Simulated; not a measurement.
# SbWSe3: a trial structure relaxed, part 2 of 2

Aim: relax SbWSe3 from this start, cubic perovskite type (Pm-3m, No. 221), and see where it ends.

DFT PBE, scalar-relativistic, plane waves, PAW. The steps go on from the part before.

## Step 4: The relaxation

Input file input.yaml:

```yaml
crystal:
  lattice:
    - [4.9511167347, 0.0, 0.0]
    - [0.0, 4.9511167347, 0.0]
    - [0.0, 0.0, 4.9511167347]
  atoms:
    - { symbol: Sb, position: [0.0, 0.0, 0.0] }
    - { symbol: W, position: [0.5, 0.5, 0.5] }
    - { symbol: Se, position: [0.0, 0.5, 0.5] }
    - { symbol: Se, position: [0.5, 0.0, 0.5] }
    - { symbol: Se, position: [0.5, 0.5, 0.0] }
basis:
  ecutwfc: 420
kpoints:
  mp_grid: { grid: [8, 8, 8] }
hamiltonian:
  xc: pbe
scf:
  occupations: { method: gaussian, width: 0.1 }
output:
  forces: true
  stress: true
  eigenvalues: true
relax:
  adjacent_minimum: "off"
  f_tol: 0.01
  max_steps: 80
  cell: { stress_tol: 0.05 }
```

The run is started by

```bash
$ dft run input.yaml --threads 1 --pin off --max-ram 2560MiB --backend cpu --events-out ev --progress --plain --runs-dir out
```

Standard output, cut to the lines that bear on the results:

```text
Warning: RAYON_NUM_THREADS=1 ignored (pool sized by the plan → 1); use --threads N
[...]
Pseudopotentials: kind: paw
Pseudopotential: Sb, paw, valence charge 15, recommended cutoff 420 eV (normal), Sb.paw
Pseudopotential: W, paw, valence charge 14, recommended cutoff 420 eV (normal), W.paw
Pseudopotential: Se, paw, valence charge 16, recommended cutoff 420 eV (normal), Se.paw
Functional definition: PBE
[...]
Crystal: 5 atoms, lattice volume = 121.369 Å³
Basis set: ecut = 420 eV, 2373 PW (Γ), exchange–correlation on 72×72×72 points (8 copies of the dense FFT grid, shifted against one another)
Bands: 47, of which v1, the nominal top of the filled ones, is band 39 counted from 1 (38 counted from 0)
Symmetry: 48 space group operations
Space group: Pm-3m (ITA 221), of the structure as read, at distance tolerance 5.0e-5 Å
k-points: 35 of 512
[...]
  atom   3  Se     0.00000000     0.00000000     0.00000000
  atom   4  Se     0.00000000    -0.00000000    -0.00000000
  atom   5  Se     0.00000000     0.00000000     0.00000000
[...]
--- Stress (GPa, compression-positive) ---
       -0.025211       0.000000       0.000000
        0.000000      -0.025211       0.000000
        0.000000       0.000000      -0.025211
  P = ⅓ Tr σ = -0.0252 GPa (-0.252 kbar)
--- Band table (eV; the first three rows and the last of 35) ---
[...]
--- Relaxed structure (1 steps of the walk, 1 accepted, 1 SCFs on fresh bases) ---
  F+E_penalty+E_count = -33274.66043287 eV   max|allowed force component| = 2.810e-29 eV/Å   (the final SCF, on the basis selected at the relaxed cell)
  cell:  # Å, volume = 121.3695 Å³
    - [4.9511167347, 0.0, 0.0]
    - [0.0, 4.9511167347, 0.0]
    - [0.0, 0.0, 4.9511167347]
  atoms:
    - { symbol: Sb, position: [0.0, 0.0, 0.0] }
    - { symbol: W, position: [0.5, 0.5, 0.5] }
    - { symbol: Se, position: [0.0, 0.5, 0.5] }
    - { symbol: Se, position: [0.5, 0.0, 0.5] }
    - { symbol: Se, position: [0.5, 0.5, 0.0] }
```

Wall time 21 s (1 thread of Intel Xeon Platinum 8375C at 2.90GHz (Ice Lake), shared host); peak memory 0.56 GiB.

Step by step:

| step | energy from step 1 (eV/cell) | largest force component (eV/Å) | pressure (GPa) | volume (Å³) |
| --- | --- | --- | --- | --- |
| 1 | 0.0000 | 0.0000 | -0.03 | 121.37 |
| 2 | 0.0000 | 0.0000 | -0.03 | 121.37 |

Step 1 is the start. Step 2 repeats the geometry before it on a plane-wave basis chosen anew for that cell, so its energy need not be comparable with the rows above.

|  | before | after | change |
| --- | --- | --- | --- |
| a (Å) | 4.951 | 4.951 | 0.0 % |
| b (Å) | 4.951 | 4.951 | 0.0 % |
| c (Å) | 4.951 | 4.951 | 0.0 % |
| volume (Å³/atom) | 24.27 | 24.27 | 0.0 % |
| shortest distance (Å) | 2.476 | 2.476 | 0.0 % |
| space group (0.01 Å) | Pm-3m | Pm-3m | same |

The run keeps the 48 symmetry operations of the start, so it could not have lowered the symmetry.

## Step 5: Results

What follows sums up all 2 parts. Changes of volume or cell count from the first structure of part 1.

Formation energies count from the elements, computed with the same settings in runs not shown here.

| quantity | value |
| --- | --- |
| cell | a = 4.951 Å, b = 4.951 Å, c = 4.951 Å, α = 90.00°, β = 90.00°, γ = 90.00° |
| space group | Pm-3m (No. 221) |
| volume | 24.27 Å³/atom |
| gap on the mesh | none (metal) |
| formation energy from the elements | +0.381 eV/atom |

**Reading.** The space group stayed Pm-3m, and from the first guess the volume went from 23.18 to 24.27 Å³/atom. The formation energy of +0.38 eV/atom is positive, so the elements lie lower than this structure; another structure of the compound can lie lower. Spin-orbit coupling is left out for Sb, W. Spin polarisation is off in the runs that give these values; a magnetic solution could lie lower.
